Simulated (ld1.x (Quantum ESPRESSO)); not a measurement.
**Pseudopotential generation for Ta: ultrasoft, PBE**

Task: generate the file, and judge it by its errors in other configurations, its logarithmic derivatives, its ghosts and its cutoff.

Method: ld1.x (Quantum ESPRESSO) 7.5, PBE, scalar-relativistic.

### Step 1. Starting point

Typed settings, in words:

```json
{
 "element": "tantalum (Ta, Z = 73)",
 "type": "ultrasoft",
 "frozen core": "[Xe] 4f14",
 "valence charge": "5",
 "reference configuration": "5d3 6s1.5 6p0 (charge +0.5)",
 "partial waves": "6s (bound): rcut 2.15, rcutus 2.90 bohr; 6s channel at -0.1 Ry: rcut 2.15, rcutus 2.90 bohr; 6p (bound, empty): rcut 3.20, rcutus 3.45 bohr; 6p channel at 0.85 Ry: rcut 3.20, rcutus 3.45 bohr; 5d (bound): rcut 1.90, rcutus 2.65 bohr; 5d channel at 1.6 Ry: rcut 1.90, rcutus 2.65 bohr",
 "local potential": "all-electron potential smoothed inside 2.15 bohr (lloc = -1)",
 "core correction": "Bessel-smoothed model core inside 2.75 bohr",
 "augmentation charge": "built from norm-conserving waves at rcut, not smoothed further"
}
```

The nodes and maxima of the atom's own shells, from an earlier all-electron run, set the scale for the radii.

All-electron outer shells of the reference configuration (PBE, scalar-relativistic, ld1.x):

```json
{"shell": "5p", "level (eV)": "-42.85", "outermost node (bohr)": "0.58", "outermost maximum (bohr)": "1.13"}
{"shell": "4f", "level (eV)": "-28.14", "outermost node (bohr)": "–", "outermost maximum (bohr)": "0.44"}
{"shell": "6s", "level (eV)": "-8.44", "outermost node (bohr)": "1.32", "outermost maximum (bohr)": "2.71"}
{"shell": "5d", "level (eV)": "-6.91", "outermost node (bohr)": "0.65", "outermost maximum (bohr)": "1.58"}
{"shell": "6p", "level (eV)": "-3.89", "outermost node (bohr)": "1.59", "outermost maximum (bohr)": "3.66"}
```

### Step 2. Generating the potential

The input, Ta.in:

```
 &input
   title='Ta', zed=73., rel=1, dft='PBE', iswitch=3,
   config='[Xe] 4f14 5d3 6s1.5 6p0',
   nld=3, rlderiv=3.75, eminld=-3.0, emaxld=5.0, deld=0.02
 /
 &inputp
   pseudotype=3, tm=.true., lloc=-1, rcloc=2.15,
   nlcc=.true., new_core_ps=.true., rcore=2.75,
   file_pseudopw='Ta.UPF', file_wfcaegen='ae.wfc', file_wfcncgen='nc.wfc', file_beta='beta', file_chi='chi', file_wfcusgen='us.wfc'
 /
6
6S  1  0   1.50   0.00  2.15  2.90  0.0
6S  1  0   0.00  -0.10  2.15  2.90  0.0
6P  2  1   0.00   0.00  3.20  3.45  0.0
6P  2  1   0.00   0.85  3.20  3.45  0.0
5D  3  2   3.00   0.00  1.90  2.65  0.0
5D  3  2   0.00   1.60  1.90  2.65  0.0
 &test
   configts(1)='5d3 6s1.5 6p0'
 /
```

Run with:

```bash
ld1.x < Ta.in > Ta.out
```

Output in Ta.out (without the banner and most projector matrices):

```text
     Program LD1 v.7.5
     --------------------------- All-electron run ----------------------------

     Ta
     scalar relativistic calculation

     atomic number is 73.00
     dft =PBE   lsd =0 sic =0 latt =0  beta=0.20 tr2=1.0E-14
     Exchange-correlation= PBE
                           (   1   4   3   4   0   0   0)
     mesh =1273 r(mesh) = 100.43799 a.u. xmin = -7.00 dx = 0.01250
     1 Ry =  13.60569312 eV, c = 137.03599908

     n l     nl                  e(Ry)          e(Ha)          e(eV)
     1 0     1S 1( 2.00)     -4952.0150     -2476.0075    -67375.5962
     2 0     2S 1( 2.00)      -851.0080      -425.5040    -11578.5532
     2 1     2P 1( 6.00)      -745.7296      -372.8648    -10146.1679
     3 0     3S 1( 2.00)      -195.1470       -97.5735     -2655.1103
     3 1     3P 1( 6.00)      -163.8394       -81.9197     -2229.1486
     4 0     4S 1( 2.00)       -39.9890       -19.9945      -544.0782
     4 1     4P 1( 6.00)       -29.7211       -14.8605      -404.3757
     3 2     3D 1(10.00)      -127.3338       -63.6669     -1732.4649
     5 0     5S 1( 2.00)        -5.6186        -2.8093       -76.4443
     5 1     5P 1( 6.00)        -3.1497        -1.5749       -42.8542
     4 2     4D 1(10.00)       -16.5838        -8.2919      -225.6348
     4 3     4F 1(14.00)        -2.0686        -1.0343       -28.1446
     5 2     5D 1( 3.00)        -0.5076        -0.2538        -6.9069
     6 0     6S 1( 1.50)        -0.6204        -0.3102        -8.4403
     6 1     6P 1( 0.00)        -0.2861        -0.1431        -3.8929

     final scf error:  9.5E-15 reached in  23 iterations

     Etot =  -31208.873240 Ry,  -15604.436620 Ha, -424618.352018 eV

     Ekin =   34296.027044 Ry,   17148.013522 Ha,  466621.219302 eV
     Encl =  -77065.188863 Ry,  -38532.594432 Ha,-1048525.310140 eV
     Eh   =   12190.301054 Ry,    6095.150527 Ha,  165857.495222 eV
     Exc  =    -630.012475 Ry,    -315.006238 Ha,   -8571.756402 eV

     normalization and overlap integrals

     s(1S/1S) =  1.000000  <r> =   0.0187  <r2> =    0.0005  r(max) =   0.0116
     s(2S/2S) =  1.000000  <r> =   0.0789  <r2> =    0.0074  r(max) =   0.0670
     s(2P/2P) =  1.000000  <r> =   0.0706  <r2> =    0.0061  r(max) =   0.0549
     s(3S/3S) =  1.000000  <r> =   0.2048  <r2> =    0.0479  r(max) =   0.1891
     s(3P/3P) =  1.000000  <r> =   0.2049  <r2> =    0.0487  r(max) =   0.1868
     s(4S/4S) =  1.000000  <r> =   0.4587  <r2> =    0.2376  r(max) =   0.4262
     s(4P/4P) =  1.000000  <r> =   0.4877  <r2> =    0.2706  r(max) =   0.4480
     s(3D/3D) =  1.000000  <r> =   0.1856  <r2> =    0.0404  r(max) =   0.1529
     s(5S/5S) =  1.000000  <r> =   1.1003  <r2> =    1.3615  r(max) =   0.9847
     s(5P/5P) =  1.000000  <r> =   1.2941  <r2> =    1.9025  r(max) =   1.1298
     s(4D/4D) =  1.000000  <r> =   0.5231  <r2> =    0.3173  r(max) =   0.4593
     s(4F/4F) =  1.000000  <r> =   0.6395  <r2> =    0.5211  r(max) =   0.4424
     s(5D/5D) =  1.000000  <r> =   2.1740  <r2> =    5.7498  r(max) =   1.5833
     s(6S/6S) =  1.000000  <r> =   3.1774  <r2> =   11.4471  r(max) =   2.7102
     s(6P/6P) =  1.000000  <r> =   4.3870  <r2> =   22.0291  r(max) =   3.6585

     ------------------------ End of All-electron run ------------------------

     --------------------- Generating US pseudopotential ---------------------

      Generating local potential from pseudized AE potential:
      Matching radius rcloc =   2.1500

      Local pseudo, rcloc= 2.137 Estimated cut-off energy=     5.36 Ry

      Computing core charge for nlcc:

       r > 2.78 : true rho core
      Core charge pseudized with two Bessel functions
      Integrated core pseudo-charge :   2.68

      Wfc   6S  rcut= 2.137  Using Troullier-Martins method
      Wfc-us  6S rcutus= 2.885  Estimated cut-off energy=     5.46 Ry

      Wfc   6S  rcut= 2.137  Using Troullier-Martins method
      Wfc-us  6S rcutus= 2.885  Estimated cut-off energy=     6.36 Ry

      Wfc   6P  rcut= 3.188  Using Troullier-Martins method
      Wfc-us  6P rcutus= 3.437  Estimated cut-off energy=     6.26 Ry

      Wfc   6P  rcut= 3.188  Using Troullier-Martins method
      Wfc-us  6P rcutus= 3.437  Estimated cut-off energy=     8.84 Ry

      Wfc   5D  rcut= 1.886  Using Troullier-Martins method
      Wfc-us  5D rcutus= 2.677  Estimated cut-off energy=    16.21 Ry

      Wfc   5D  rcut= 1.886  Using Troullier-Martins method
      Wfc-us  5D rcutus= 2.677  Estimated cut-off energy=    30.43 Ry

     ------------------- End of pseudopotential generation -------------------

     [... the all-electron block is printed once more ...]


     Computing logarithmic derivative in   3.72777
     Computing logarithmic derivative in   3.72777
     Computing the partial wave expansion
     R is outside the sphere for l=    0 j= 0.00
     R is outside the sphere for l=    0 j= 0.00
     R is outside the sphere for l=    1 j= 0.00
     R is outside the sphere for l=    1 j= 0.00
     R is outside the sphere for l=    2 j= 0.00
     R is outside the sphere for l=    2 j= 0.00

     ---------------------- Testing the pseudopotential ----------------------

     Ta
     scalar relativistic calculation

     atomic number is 73.00   valence charge is  5.00
     dft =PBE   lsd =0 sic =0 latt =0  beta=0.20 tr2=1.0E-14
     mesh =1273 r(mesh) = 100.43799 xmin = -7.00 dx = 0.01250

     n l     nl             e AE (Ry)        e PS (Ry)    De AE-PS (Ry)
     3 2     5D   1( 3.00)       -0.50765       -0.50765        0.00000
     1 0     6S   1( 1.50)       -0.62035       -0.62035        0.00000
     2 1     6P   1( 0.00)       -0.28613       -0.28613        0.00000

     eps = 2.5E-16  iter =  3

     Etot =  -31208.873240 Ry,  -15604.436620 Ha, -424618.352018 eV
     Etotps =   -11.245104 Ry,      -5.622552 Ha,    -152.997438 eV

     Ekin =       5.431479 Ry,       2.715739 Ha,      73.899036 eV
     Encl =     -22.338780 Ry,     -11.169390 Ha,    -303.934588 eV
     Ehrt =       7.328493 Ry,       3.664246 Ha,      99.709221 eV
     Ecxc =      -4.839419 Ry,      -2.419710 Ha,     -65.843651 eV
     (Ecc =      -1.873717 Ry,      -0.936858 Ha,     -25.493213 eV)
     Epseu=       3.173123 Ry,       1.586562 Ha,      43.172544 eV

     ---------------------- End of pseudopotential test ----------------------
```

It took 2.1 s on 1 thread of Neoverse-V2, shared host. This counts the later configuration tests of the new file too.

Partial waves on a coarse radial grid (AE all-electron, PS pseudo):

```tsv
r (bohr)	5d AE	5d PS
0.173	0.1204	0.0022
0.345	-0.2829	0.0169
0.518	-0.2113	0.0538
0.690	0.0704	0.1166
0.862	0.3354	0.2032
1.035	0.5257	0.3062
1.208	0.6414	0.4130
1.380	0.6995	0.5096
1.553	0.7178	0.5856
1.725	0.7101	0.6329
1.898	0.6861	0.6502
2.070	0.6530	0.6410
2.242	0.6149	0.6130
2.415	0.5744	0.5747
2.588	0.5336	0.5336
2.760	0.4936	0.4936
2.932	0.4549	0.4549
3.105	0.4176	0.4176
3.278	0.3823	0.3823
3.450	0.3492	0.3492
3.623	0.3181	0.3181
3.795	0.2893	0.2893
3.968	0.2625	0.2625
4.140	0.2380	0.2380
4.312	0.2155	0.2155
4.485	0.1949	0.1949
```

(Continued in part 2 of 2.)
